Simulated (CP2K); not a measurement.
**revPBE-D3(BJ)/TZV2P-MOLOPT-PBE-GTH (core potential) run of AlNH2ClF (SMILES [NH2][Al]([F])[Cl])**

Aim: the energy change on altering one bond length of AlNH2ClF at revPBE-D3(BJ)/TZV2P-MOLOPT-PBE-GTH (core potential), from 2 runs. 

The calculation is run with CP2K 2026.2.

### 1 Starting point

AlNH2ClF has 6 atoms, charge 0, and is taken as a singlet. As SMILES, `[NH2][Al]([F])[Cl]`. The shape is that of a PBE0-D4/def2-TZVP optimisation.

Bond lengths: N1–Al2 1.746 Å, Al2–F3 1.641 Å, Al2–Cl4 2.079 Å, N1–H5 1.006 Å, N1–H6 1.006 Å. Angles: N1–Al2–F3 119.8°, N1–Al2–Cl4 121.2°, F3–Al2–Cl4 119.0°, Al2–N1–H5 124.6°, Al2–N1–H6 124.3°, H5–N1–H6 111.1°.

### 2 The energy at revPBE-D3(BJ)/TZV2P-MOLOPT-PBE-GTH (core potential)

The input, molecule.xyz:

```xyz
6

N     -0.112300     0.982600    -0.025800
Al     0.152500    -0.739100     0.092300
F      1.041800    -1.345500     1.331100
Cl    -0.641100    -2.049400    -1.313600
H      0.246300     1.661500     0.624800
H     -0.645100     1.426000    -0.754900
```

The input, calc.inp:

```
&GLOBAL
 PROJECT calc
 RUN_TYPE ENERGY
 PRINT_LEVEL MEDIUM
&END GLOBAL

&FORCE_EVAL
 METHOD Quickstep
 &DFT
  BASIS_SET_FILE_NAME BASIS_MOLOPT_UZH
  POTENTIAL_FILE_NAME POTENTIAL_UZH
  &QS
   METHOD GPW
   EPS_DEFAULT 1.0E-10
  &END QS
  &MGRID
   CUTOFF 400
   REL_CUTOFF 50
   NGRIDS 4
  &END MGRID
  &POISSON
   PERIODIC NONE
   POISSON_SOLVER WAVELET
  &END POISSON
  &SCF
   SCF_GUESS ATOMIC
   EPS_SCF 1.0E-06
   MAX_SCF 50
   &OT
    MINIMIZER DIIS
    PRECONDITIONER FULL_ALL
   &END OT
   &OUTER_SCF
    EPS_SCF 1.0E-06
    MAX_SCF 10
   &END OUTER_SCF
  &END SCF
  &XC
   &XC_FUNCTIONAL
    &PBE
     PARAMETRIZATION REVPBE
    &END PBE
   &END XC_FUNCTIONAL
   &VDW_POTENTIAL
    POTENTIAL_TYPE PAIR_POTENTIAL
    &PAIR_POTENTIAL
     TYPE DFTD3(BJ)
     PARAMETER_FILE_NAME dftd3.dat
     REFERENCE_FUNCTIONAL revPBE
     R_CUTOFF 15
    &END PAIR_POTENTIAL
   &END VDW_POTENTIAL
  &END XC
  &PRINT
   &MOMENTS
    PERIODIC F
    REFERENCE COM
    MAX_MOMENT 1
   &END MOMENTS
   &MO_CUBES
    NLUMO 3
    NHOMO -1
    WRITE_CUBE F
   &END MO_CUBES
   &HIRSHFELD OFF
   &END HIRSHFELD
  &END PRINT
 &END DFT
 &SUBSYS
  &CELL
   ABC 13.7 13.7 13.7
   PERIODIC NONE
  &END CELL
  &TOPOLOGY
   COORD_FILE_NAME molecule.xyz
   COORD_FILE_FORMAT XYZ
   &CENTER_COORDINATES
   &END CENTER_COORDINATES
  &END TOPOLOGY
  &KIND N
   BASIS_SET TZV2P-MOLOPT-PBE-GTH-q5
   POTENTIAL GTH-PBE-q5
  &END KIND
  &KIND Al
   BASIS_SET TZV2P-MOLOPT-PBE-GTH-q3
   POTENTIAL GTH-PBE-q3
  &END KIND
  &KIND F
   BASIS_SET TZV2P-MOLOPT-PBE-GTH-q7
   POTENTIAL GTH-PBE-q7
  &END KIND
  &KIND Cl
   BASIS_SET TZV2P-MOLOPT-PBE-GTH-q7
   POTENTIAL GTH-PBE-q7
  &END KIND
  &KIND H
   BASIS_SET TZV2P-MOLOPT-PBE-GTH-q1
   POTENTIAL GTH-PBE-q1
  &END KIND
 &END SUBSYS
&END FORCE_EVAL
```

Launch:

```bash
$ OMP_NUM_THREADS=1 cp2k.psmp -i calc.inp > calc.out 2>&1
```

The program printed:

```text
CP2K| version string:                                       CP2K version 2026.2
[...]
 GLOBAL| Method name                                                        CP2K
[...]
 GLOBAL| Run type                                                         ENERGY
[...]
 DFT| Spin restricted Kohn-Sham (RKS) calculation                            RKS
 DFT| Multiplicity                                                             1
[...]
 DFT| Charge                                                                   0
[...]
 FUNCTIONAL| PBE:
[...]
 QS| Method:                                                                 GPW
[...]
 QS| Density cutoff [a.u.]:                                                200.0
[...]
 QS| Relative density cutoff [a.u.]:                                        25.0
[...]
                             - Atoms:                                          6
[...]
                             - Spherical basis functions:                    144
[...]
 Number of electrons:                                                         24
[...]
     1 OT DIIS     0.15E+00    6.3     0.12444973       -50.1490815715 -5.01E+01
[...]
    34 OT DIIS     0.15E+00    5.4     0.00000086       -52.6536635120 -3.21E-10
  *** SCF run converged in    34 steps ***
[...]
  Overlap energy of the core charge distribution:               0.00000024205104
  Self energy of the core charge distribution:               -131.35684723958968
  Core Hamiltonian energy:                                     35.58677630178168
  Hartree energy:                                              54.90954425615157
  Exchange-correlation energy:                                -11.78422677589478
  Dispersion energy:                                           -0.00891029647168
  Total energy:                                               -52.65366351197186
[...]
                     Mulliken Population Analysis
 #  Atom  Element  Kind  Atomic population                           Net charge
       1     N        1          5.400480                             -0.400480
       2     Al       2          1.910487                              1.089513
       3     F        3          7.484923                             -0.484923
       4     Cl       4          7.355193                             -0.355193
       5     H        5          0.922708                              0.077292
       6     H        5          0.926209                              0.073791
 # Total charge                             24.000000                 -0.000000
[...]
  Dipole moment [Debye]
    X= -0.4601500E+00 Y=  0.2328925E+01 Z= -0.3158237E+00  Total=      2.3948645
[...]
 WARNING : did not converge in ot_eigensolver
 number of iterations          299  exceeded maximum
 current gradient / target gradient   7.2137861126715208E-004  /    1.0000000000000001E-005
[...]
 HOMO - LUMO gap [eV] :    5.188429
 ENERGY| Total FORCE_EVAL ( QS ) energy [hartree]            -52.653663511971857
[...]
```

It took 3.2 min on 1 thread of Arm Neoverse V1, shared host; peak memory 1.9 GiB.

### 3 The distorted shape

The input, qs.inp:

```
&GLOBAL
  PROJECT qs
  RUN_TYPE ENERGY
  PRINT_LEVEL MEDIUM
&END GLOBAL
&FORCE_EVAL
  METHOD Quickstep
  &DFT
    BASIS_SET_FILE_NAME BASIS_MOLOPT_UZH
    POTENTIAL_FILE_NAME POTENTIAL_UZH
    CHARGE 0
    MULTIPLICITY 1
    &QS
      METHOD GPW
      EPS_DEFAULT 1.0E-10
    &END QS
    &MGRID
      CUTOFF 400
      REL_CUTOFF 50
      NGRIDS 4
    &END MGRID
    &POISSON
      PERIODIC NONE
      POISSON_SOLVER WAVELET
    &END POISSON
    &SCF
      SCF_GUESS ATOMIC
      EPS_SCF 1.0E-06
      MAX_SCF 100
      ADDED_MOS 5
      &DIAGONALIZATION
        ALGORITHM STANDARD
      &END DIAGONALIZATION
      &MIXING
        METHOD BROYDEN_MIXING
        ALPHA 0.3
        NBUFFER 8
      &END MIXING
    &END SCF
    &XC
      &XC_FUNCTIONAL
        &PBE
          PARAMETRIZATION REVPBE
        &END PBE
      &END XC_FUNCTIONAL
      &VDW_POTENTIAL
        POTENTIAL_TYPE PAIR_POTENTIAL
        &PAIR_POTENTIAL
          TYPE DFTD3(BJ)
          PARAMETER_FILE_NAME dftd3.dat
          REFERENCE_FUNCTIONAL revPBE
          R_CUTOFF 15
        &END PAIR_POTENTIAL
      &END VDW_POTENTIAL
    &END XC
    &PRINT
      &MOMENTS
        PERIODIC F
        REFERENCE COM
        MAX_MOMENT 1
      &END MOMENTS
      &MO ON
        ENERGIES T
        OCCUPATION_NUMBERS T
        NDIGITS 6
        &EACH
          QS_SCF 0
        &END EACH
        ADD_LAST NUMERIC
      &END MO
      &HIRSHFELD OFF
      &END HIRSHFELD
    &END PRINT
  &END DFT
  &SUBSYS
    &CELL
      ABC [angstrom] 14.1 14.1 14.1
      PERIODIC NONE
    &END CELL
    &COORD
      N     -0.291616     0.643119    -0.351130
      Al    -0.026816    -1.078581    -0.233030
      F      0.862484    -1.684981     1.005770
      Cl    -0.820416    -2.388881    -1.638930
      H      0.246300     1.661500     0.624800
      H     -0.824416     1.086519    -1.080230
    &END COORD
    &TOPOLOGY
      &CENTER_COORDINATES
      &END CENTER_COORDINATES
    &END TOPOLOGY
    &KIND N
      BASIS_SET TZV2P-MOLOPT-PBE-GTH-q5
      POTENTIAL GTH-PBE-q5
    &END KIND
    &KIND Al
      BASIS_SET TZV2P-MOLOPT-PBE-GTH-q3
      POTENTIAL GTH-PBE-q3
    &END KIND
    &KIND F
      BASIS_SET TZV2P-MOLOPT-PBE-GTH-q7
      POTENTIAL GTH-PBE-q7
    &END KIND
    &KIND Cl
      BASIS_SET TZV2P-MOLOPT-PBE-GTH-q7
      POTENTIAL GTH-PBE-q7
    &END KIND
    &KIND H
      BASIS_SET TZV2P-MOLOPT-PBE-GTH-q1
      POTENTIAL GTH-PBE-q1
    &END KIND
  &END SUBSYS
&END FORCE_EVAL
```

Launch:

```bash
$ OMP_NUM_THREADS=1 cp2k.psmp -i qs.inp -o qs.out
```

The program printed:

```text
CP2K| version string:                                       CP2K version 2026.2
[...]
 GLOBAL| Method name                                                        CP2K
[...]
 GLOBAL| Run type                                                         ENERGY
[...]
 DFT| Spin restricted Kohn-Sham (RKS) calculation                            RKS
 DFT| Multiplicity                                                             1
[...]
 DFT| Charge                                                                   0
[...]
 FUNCTIONAL| PBE:
[...]
 QS| Method:                                                                 GPW
[...]
 QS| Density cutoff [a.u.]:                                                200.0
[...]
 QS| Relative density cutoff [a.u.]:                                        25.0
[...]
                             - Atoms:                                          6
[...]
                             - Spherical basis functions:                    144
[...]
 Number of electrons:                                                         24
[...]
     1 NoMix/Diag. 0.30E+00    6.4     1.76233818       -52.2290058132 -5.22E+01
[...]
    24 Broy./Diag. 0.30E+00    6.5     0.00000064       -52.5735988050 -4.60E-06
  *** SCF run converged in    24 steps ***
[...]
  Overlap energy of the core charge distribution:               0.00000012494246
  Self energy of the core charge distribution:               -131.35684723958968
  Core Hamiltonian energy:                                     35.22032534411512
  Hartree energy:                                              55.21525690069750
  Exchange-correlation energy:                                -11.64250422850771
  Dispersion energy:                                           -0.00982970663468
  Total energy:                                               -52.57359880497701
[...]
                     Mulliken Population Analysis
 #  Atom  Element  Kind  Atomic population                           Net charge
       1     N        1          5.539142                             -0.539142
       2     Al       2          1.935379                              1.064621
       3     F        3          7.486324                             -0.486324
       4     Cl       4          7.349542                             -0.349542
       5     H        5          0.755857                              0.244143
       6     H        5          0.933755                              0.066245
 # Total charge                             24.000000                 -0.000000
[...]
  Dipole moment [Debye]
    X= -0.4030279E+00 Y=  0.2407395E+01 Z= -0.2173967E+00  Total=      2.4505596
 ENERGY| Total FORCE_EVAL ( QS ) energy [hartree]            -52.573598804977010
[...]
```

Wall time 2.6 min (1 thread of Arm Neoverse V1, shared host); peak memory 3.7 GiB.

### 4 Results

Level: revPBE-D3(BJ)/TZV2P-MOLOPT-PBE-GTH (core potential).

| quantity | value |
| --- | --- |
| first shape: total energy | -52.65366 Eh |
| first shape: dipole moment | 2.39 D |
| first shape: HOMO energy | -6.56 eV |
| first shape: LUMO energy | -1.38 eV |
| first shape: HOMO–LUMO gap | 5.19 eV |
| first shape: dispersion energy | -23.39 kJ/mol |
| distorted shape: total energy | -52.57360 Eh |
| distorted shape: dipole moment | 2.45 D |
| distorted shape: HOMO energy | -6.41 eV |
| distorted shape: LUMO energy | -2.79 eV |
| distorted shape: HOMO–LUMO gap | 3.62 eV |
| distorted shape: dispersion energy | -25.81 kJ/mol |
| energy change with the N1–H5 bond stretched from 1.006 to 1.510 Å | 2.179 eV |

What this shows: With the N1–H5 bond stretched from 1.006 to 1.510 Å the energy rises by 2.18 eV (50 kcal/mol). The first shape isn't relaxed at this level, so the change isn't measured from a minimum.
